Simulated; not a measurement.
# Hg2TeO: a single-point run

The task is a single-point run on Hg2TeO. The structure is shown as the input types it. The cell is built on a prototype (ordering on zincblende) and needn't be the phase found in nature.

Method: density functional or hybrid calculation with the settings of its input, plane waves (as first typed).

1 further run of the same task is left out (it didn't finish).

## 1. The structure to begin with

Symmetry: R3m, No. 160, trigonal system. Conventional cell: a = 4.060 Å, b = 4.060 Å, c = 21.348 Å, α = 90.00°, β = 90.00°, γ = 120.00°. Around O (site symmetry 3m) lie 4 Hg at 2.18 to 2.40 Å. Te (site symmetry 3m) has 4 Hg at 2.81 to 2.88 Å as nearest neighbours. Hg (site symmetry 3m) has 3 O at 2.40 Å and 1 Te at 2.88 Å as nearest neighbours. Around Hg (site symmetry 3m) lie 1 O at 2.18 Å and 3 Te at 2.81 Å.

The input asks for a charge of +1 e on the cell.

As a file:

```cif
data_structure
_symmetry_space_group_name_H-M 'R3m:H'
_symmetry_Int_Tables_number 160
_cell_length_a 4.0598
_cell_length_b 4.0598
_cell_length_c 21.3484
_cell_angle_alpha 90.000
_cell_angle_beta 90.000
_cell_angle_gamma 120.000
_cell_volume 304.72
loop_
_atom_site_label
_atom_site_type_symbol
_atom_site_symmetry_multiplicity
_atom_site_Wyckoff_symbol
_atom_site_fract_x
_atom_site_fract_y
_atom_site_fract_z
_atom_site_occupancy
O1 O 3 a 0.00000 0.00000 0.00057 1
Te1 Te 3 a 0.33333 0.66667 0.15963 1
Hg1 Hg 3 a 0.33333 0.66667 0.02459 1
Hg2 Hg 3 a 0.66667 0.33333 0.23188 1
```

## 2. Running it

File input.yaml:

```yaml
crystal:
  lattice:
    - [2.0298973275, 1.1719617685, 7.1161181455]
    - [-2.0298973275, 1.1719617685, 7.1161181455]
    - [0.0, -2.3439235369, 7.1161181455]
  atoms:
    - { symbol: O, position: [-0.00057079, -0.00057079, -0.00057079] }
    - { symbol: Te, position: [0.5070346251, 0.5070346251, 0.5070346251] }
    - { symbol: Hg, position: [0.6420796031, 0.6420796031, 0.6420796031] }
    - { symbol: Hg, position: [0.1014565619, 0.1014565619, 0.1014565619] }
kpoints:
  mp_grid: { grid: [6, 6, 6] }
hamiltonian:
  xc: r2scan
scf:
  occupations: { method: fermi_dirac, width: 0.02 }
  n_extra_bands: 5
  max_iter: 91
output:
  forces: true
  stress: true
  eigenvalues: true
total_charge: 1
```

The run is started by

```console
> dft run input.yaml --threads 4 --pin off --max-ram 3686MiB --backend cpu --events-out ev --progress --plain --runs-dir out
```

What happens when this is run?

The program finished normally. Convergence says nothing about whether the input makes sense.

The suspect setting: total_charge is 1. With this charge the calculation describes a differently charged system.

To check: delete total_charge (the default then holds).

Run times: of two timed runs behind this (inputs of 4 atoms), the shorter needed 15 s of wall time and the longer 18 s, on 4 threads of Arm Neoverse N1. For example: r2SCAN single point, 15 s. The hosts were shared, and the program was a development build.
